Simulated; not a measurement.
**ScRu2: a trial structure relaxed**

Aim: relax a trial structure of ScRu2 and see where it ends.

Computed with an electronic-structure code (DFT PBE, scalar-relativistic, plane waves, PAW, unless a step's input says otherwise).

## (1) The structure to begin with

Symmetry: Pbam, No. 55, orthorhombic system. The conventional cell has a = 3.636 Å, b = 6.203 Å, c = 4.052 Å, α = 90.00°, β = 90.00°, γ = 90.00°. Sc (site symmetry 2/m) is surrounded by 6 Ru at 2.06 to 2.13 Å. Ru (site symmetry m) has 3 Sc at 2.06 to 2.13 Å and 3 Ru at 2.08 to 2.09 Å as nearest neighbours.

Structure file:

```cif
data_structure
_symmetry_space_group_name_H-M 'Pbam'
_symmetry_Int_Tables_number 55
_cell_length_a 3.6360
_cell_length_b 6.2026
_cell_length_c 4.0523
_cell_angle_alpha 90.000
_cell_angle_beta 90.000
_cell_angle_gamma 90.000
_cell_volume 91.39
loop_
_atom_site_label
_atom_site_type_symbol
_atom_site_symmetry_multiplicity
_atom_site_Wyckoff_symbol
_atom_site_fract_x
_atom_site_fract_y
_atom_site_fract_z
_atom_site_occupancy
Sc1 Sc 2 c 0.50000 0.00000 0.00000 1
Ru1 Ru 4 g 0.51037 0.66843 0.00000 1
```

Recipe of the guess: random cell by space group and Wyckoff sites (Pbam, No. 55). The dimensions are guesses.

## (2) A first look at the guess

input.yaml reads:

```yaml
crystal:
  lattice:
    - [3.63598068, 0.0, 0.0]
    - [0.0, 6.20256021, 0.0]
    - [0.0, 0.0, 4.05229128]
  atoms:
    - { symbol: Sc, position: [0.5, 0.0, 0.0] }
    - { symbol: Sc, position: [0.0, 0.5, 0.0] }
    - { symbol: Ru, position: [0.5103694, 0.66843449, 0.0] }
    - { symbol: Ru, position: [0.4896306, 0.33156551, 0.0] }
    - { symbol: Ru, position: [0.0103694, 0.83156551, 0.0] }
    - { symbol: Ru, position: [0.9896306, 0.16843449, 0.0] }
basis:
  ecutwfc: 420
kpoints:
  mp_grid: { grid: [6, 4, 4] }
hamiltonian:
  xc: pbe
scf:
  occupations: { method: gaussian, width: 0.1 }
  lower_state_search: "off"
output:
  forces: true
  stress: true
  eigenvalues: true
```

Started as:

```console
dft run input.yaml --threads 1 --pin off --max-ram 2560MiB --backend cpu --events-out ev --progress --plain --runs-dir out
```

The session goes on with these runs: coarse relaxation; spin check on a coarse mesh; relaxation on the finer mesh.

**Question.** What will these runs give? Wanted: conventional cell; volume; energy over the elements; gap on the mesh.

As calculated:

| quantity | value |
| --- | --- |
| symmetry at the end (tolerance 0.05 Å) | space group P6/mmm (No. 191) |
| conventional cell | a = 4.660 Å, b = 4.660 Å, c = 2.666 Å, α = 90.00°, β = 90.00°, γ = 120.00° |
| volume | 16.72 Å³/atom |
| energy over the elements | +0.57 eV/atom |
| gap on the mesh | none (metal) |

The symmetry goes from space group Pbam (No. 55) to space group P6/mmm (No. 191), and the volume per atom grows by 9.7 % from the first guess. With a positive formation energy it can't be a ground state. No finished test with a distortion of lower symmetry is shown, so the end may be a saddle point. Other magnetic orders were not searched.

Wall time of the runs with 3 to 6 atoms in the input, where recorded: PBE single point (2 runs), 7.5 to 7.8 s each; PBE cell relaxation (3 runs), 6.2 s to 2.2 min each. They ran on one thread of Intel Xeon Platinum 8488C (Sapphire Rapids). This isn't a like-for-like benchmark. The hosts were shared, and the program was a development build.
